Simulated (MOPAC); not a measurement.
**PM7 run of C3H10SSn (Sn(SH)Me3)**

Aim: the electrostatic solvation energy at fixed shape (COSMO, dmf) of C3H10SSn (Sn(SH)Me3) at PM7, from 2 runs. 

The calculation is run with MOPAC 23.2.5.

2 further runs of the same task are left out: 1 that didn't finish, 1 set aside as unsound or not needed.

## Step 1: The system as given

C3H10SSn: 15 atoms, total charge 0, spin state singlet. As SMILES, `[CH3][Sn]([CH3])([CH3])[SH]`. Geometry: a GFN2-xTB relaxation, a rough one for these elements and not checked as a minimum. This is one conformer, not always the lowest.

Bond lengths: Sn1–S2 2.442 Å, Sn1–C4 2.209 Å, Sn1–C8 2.195 Å, Sn1–C12 2.208 Å, S2–H3 1.322 Å, C4–H5 1.083 Å, C4–H6 1.085 Å, C4–H7 1.085 Å, C8–H9 1.084 Å, C8–H10 1.084 Å, C8–H11 1.084 Å, C12–H13 1.084 Å, C12–H14 1.085 Å, C12–H15 1.083 Å. Some angles: S2–Sn1–C4 107.9°, S2–Sn1–C8 105.0°, S2–Sn1–C12 107.6°, C4–Sn1–C8 112.2°, C4–Sn1–C12 111.4°, C8–Sn1–C12 112.3°, Sn1–S2–H3 95.4°, Sn1–C4–H5 109.6°, Sn1–C4–H6 110.3°, Sn1–C4–H7 109.9°.

## Step 2: The energy at PM7

Contents of mol.sdf:

```

     RDKit          3D

 15 14  0  0  0  0  0  0  0  0999 V2000
   -0.0344    0.0774    0.2383 Sn  0  0  0  0  0  4  0  0  0  0  0  0
   -0.0591    0.1255    2.6799 S   0  0  0  0  0  0  0  0  0  0  0  0
    0.4889   -1.0676    2.8340 H   0  0  0  0  0  0  0  0  0  0  0  0
    2.0754    0.0648   -0.4176 C   0  0  0  0  0  0  0  0  0  0  0  0
    2.1227    0.1854   -1.4929 H   0  0  0  0  0  0  0  0  0  0  0  0
    2.5476   -0.8731   -0.1463 H   0  0  0  0  0  0  0  0  0  0  0  0
    2.6133    0.8797    0.0547 H   0  0  0  0  0  0  0  0  0  0  0  0
   -1.0835    1.9040   -0.3783 C   0  0  0  0  0  0  0  0  0  0  0  0
   -1.2042    1.9175   -1.4558 H   0  0  0  0  0  0  0  0  0  0  0  0
   -0.5163    2.7761   -0.0724 H   0  0  0  0  0  0  0  0  0  0  0  0
   -2.0607    1.9404    0.0899 H   0  0  0  0  0  0  0  0  0  0  0  0
   -1.0895   -1.7537   -0.4024 C   0  0  0  0  0  0  0  0  0  0  0  0
   -2.0676   -1.7962    0.0638 H   0  0  0  0  0  0  0  0  0  0  0  0
   -0.5230   -2.6335   -0.1165 H   0  0  0  0  0  0  0  0  0  0  0  0
   -1.2096   -1.7465   -1.4785 H   0  0  0  0  0  0  0  0  0  0  0  0
  2  1  1  0
  3  2  1  0
  4  1  1  0
  5  4  1  0
  6  4  1  0
  7  4  1  0
  8  1  1  0
  9  8  1  0
 10  8  1  0
 11  8  1  0
 12  1  1  0
 13 12  1  0
 14 12  1  0
 15 12  1  0
M  END
$$$$
```

Contents of input.mop:

```
1SCF PL BONDS PM7 AUX(PRECISION=6) THREADS=1


Sn -0.03440 1  0.07740 1  0.23830 1
S  -0.05910 1  0.12550 1  2.67990 1
H   0.48890 1 -1.06760 1  2.83400 1
C   2.07540 1  0.06480 1 -0.41760 1
H   2.12270 1  0.18540 1 -1.49290 1
H   2.54760 1 -0.87310 1 -0.14630 1
H   2.61330 1  0.87970 1  0.05470 1
C  -1.08350 1  1.90400 1 -0.37830 1
H  -1.20420 1  1.91750 1 -1.45580 1
H  -0.51630 1  2.77610 1 -0.07240 1
H  -2.06070 1  1.94040 1  0.08990 1
C  -1.08950 1 -1.75370 1 -0.40240 1
H  -2.06760 1 -1.79620 1  0.06380 1
H  -0.52300 1 -2.63350 1 -0.11650 1
H  -1.20960 1 -1.74650 1 -1.47850 1
```

On the command line:

```sh
obabel mol.sdf -omop -xk "1SCF PL BONDS PM7 AUX(PRECISION=6) THREADS=1" -O input.mop
mopac input.mop
```

input.out (excerpt; [...] marks lines left out):

```text
MOPAC v23.2.5
PM7 CALCULATION RESULTS
[...]
           Empirical Formula: C3 H10 Sn S  =    15 atoms
      MOLECULAR POINT GROUP   :   C1
[...]
     SCF FIELD WAS ACHIEVED
[...]
          FINAL HEAT OF FORMATION =        -13.05146 KCAL/MOL =     -54.60731 KJ/MOL
          COSMO AREA              =        164.98 SQUARE ANGSTROMS
          COSMO VOLUME            =        165.67 CUBIC ANGSTROMS
          IONIZATION POTENTIAL    =          8.827462 EV
          HOMO LUMO ENERGIES (EV) =         -8.827 -0.375
          NO. OF FILLED LEVELS    =         16
          MOLECULAR WEIGHT        =        196.8620         POINT GROUP:  C1
[...]
                             CARTESIAN COORDINATES
   1   Sn       -0.034400000     0.077400000     0.238300000
   2    S       -0.059100000     0.125500000     2.679900000
   3    H        0.488900000    -1.067600000     2.834000000
   4    C        2.075400000     0.064800000    -0.417600000
   5    H        2.122700000     0.185400000    -1.492900000
   6    H        2.547600000    -0.873100000    -0.146300000
   7    H        2.613300000     0.879700000     0.054700000
   8    C       -1.083500000     1.904000000    -0.378300000
   9    H       -1.204200000     1.917500000    -1.455800000
  10    H       -0.516300000     2.776100000    -0.072400000
  11    H       -2.060700000     1.940400000     0.089900000
  12    C       -1.089500000    -1.753700000    -0.402400000
  13    H       -2.067600000    -1.796200000     0.063800000
[...]
              NET ATOMIC CHARGES AND DIPOLE CONTRIBUTIONS
  ATOM NO.   TYPE          CHARGE      No. of ELECS.   s-Pop       p-Pop       d-Pop
    1         Sn           1.209501        2.7905     0.78852     2.00197
    2          S          -0.621120        6.6211     1.89540     4.61002     0.11570
    3          H           0.183173        0.8168     0.81683
    4          C          -0.728069        4.7281     1.05628     3.67179
    5          H           0.154528        0.8455     0.84547
    6          H           0.153942        0.8461     0.84606
    7          H           0.160089        0.8399     0.83991
    8          C          -0.727731        4.7277     1.05360     3.67413
    9          H           0.155042        0.8450     0.84496
   10          H           0.160061        0.8399     0.83994
   11          H           0.161023        0.8390     0.83898
   12          C          -0.729397        4.7294     1.05615     3.67325
[...]
 DIPOLE           X         Y         Z       TOTAL
 POINT-CHG.     0.458    -0.998    -3.308     3.485
 HYBRID         0.047    -0.113     0.265     0.292
 SUM            0.504    -1.111    -3.043     3.278
[...]
 * JOB ENDED NORMALLY *
[...]
```

It took 3.3 s on 1 thread of Arm Neoverse N1, shared host.

## Step 3: The energy at PM7 (COSMO dmf)

mol.sdf is that of step 2.

Contents of calc.mop:

```
PM7 BONDS PL 1SCF EPS=37.2 AUX(PRECISION=6) THREADS=1


Sn -0.03440 1  0.07740 1  0.23830 1
S  -0.05910 1  0.12550 1  2.67990 1
H   0.48890 1 -1.06760 1  2.83400 1
C   2.07540 1  0.06480 1 -0.41760 1
H   2.12270 1  0.18540 1 -1.49290 1
H   2.54760 1 -0.87310 1 -0.14630 1
H   2.61330 1  0.87970 1  0.05470 1
C  -1.08350 1  1.90400 1 -0.37830 1
H  -1.20420 1  1.91750 1 -1.45580 1
H  -0.51630 1  2.77610 1 -0.07240 1
H  -2.06070 1  1.94040 1  0.08990 1
C  -1.08950 1 -1.75370 1 -0.40240 1
H  -2.06760 1 -1.79620 1  0.06380 1
H  -0.52300 1 -2.63350 1 -0.11650 1
H  -1.20960 1 -1.74650 1 -1.47850 1
```

On the command line:

```sh
obabel mol.sdf -omop -xk "PM7 BONDS PL 1SCF EPS=37.2 AUX(PRECISION=6) THREADS=1" -O calc.mop
mopac calc.mop
```

calc.out (excerpt; [...] marks lines left out):

```text
MOPAC v23.2.5
PM7 CALCULATION RESULTS
[...]
           Empirical Formula: C3 H10 Sn S  =    15 atoms
      MOLECULAR POINT GROUP   :   C1
[...]
     SCF FIELD WAS ACHIEVED
[...]
          FINAL HEAT OF FORMATION =        -23.58214 KCAL/MOL =     -98.66769 KJ/MOL
          VAN DER WAALS AREA      =        164.98 SQUARE ANGSTROMS
          DIELECTRIC ENERGY       =         -0.54407 EV
          COSMO AREA              =        164.98 SQUARE ANGSTROMS
          COSMO VOLUME            =        165.67 CUBIC ANGSTROMS
          IONIZATION POTENTIAL    =          9.386976 EV
          HOMO LUMO ENERGIES (EV) =         -9.387 -0.976
          NO. OF FILLED LEVELS    =         16
          MOLECULAR WEIGHT        =        196.8620         POINT GROUP:  C1
[...]
              NET ATOMIC CHARGES AND DIPOLE CONTRIBUTIONS
  ATOM NO.   TYPE          CHARGE      No. of ELECS.   s-Pop       p-Pop       d-Pop
    1         Sn           1.231919        2.7681     0.78235     1.98573
    2          S          -0.801411        6.8014     1.89014     4.78180     0.12948
    3          H           0.272572        0.7274     0.72743
    4          C          -0.715223        4.7152     1.05528     3.65995
    5          H           0.160984        0.8390     0.83902
    6          H           0.162159        0.8378     0.83784
    7          H           0.159051        0.8409     0.84095
    8          C          -0.724256        4.7243     1.05347     3.67078
    9          H           0.165840        0.8342     0.83416
   10          H           0.160022        0.8400     0.83998
   11          H           0.160088        0.8399     0.83991
   12          C          -0.714821        4.7148     1.05502     3.65980
[...]
 DIPOLE           X         Y         Z       TOTAL
 POINT-CHG.     0.796    -1.741    -4.621     5.002
 HYBRID        -0.051     0.098     0.680     0.689
 SUM            0.745    -1.643    -3.941     4.335
[...]
 * JOB ENDED NORMALLY *
[...]
```

Run time: 6.9 s. Hardware: 1 thread of Arm Neoverse N1, shared host.

## Step 4: Outcome

At PM7:

```
                                        quantity           value
                        gas phase: dipole moment          3.28 D
                          gas phase: HOMO energy        -8.83 eV
                          gas phase: LUMO energy        -0.38 eV
                        gas phase: HOMO–LUMO gap         8.45 eV
                    gas phase: heat of formation  -13.1 kcal/mol
                       COSMO, dmf: dipole moment          4.33 D
                         COSMO, dmf: HOMO energy        -9.39 eV
                         COSMO, dmf: LUMO energy        -0.98 eV
                       COSMO, dmf: HOMO–LUMO gap         8.41 eV
                   COSMO, dmf: heat of formation  -23.6 kcal/mol
energy change from gas to solvent at fixed shape       -0.457 eV
```

What this shows: The solvent model (COSMO, dmf) lowers the energy by 0.46 eV (−44.1 kJ/mol) at the same shape. It holds the electrostatic part alone, without cavity or dispersion terms.
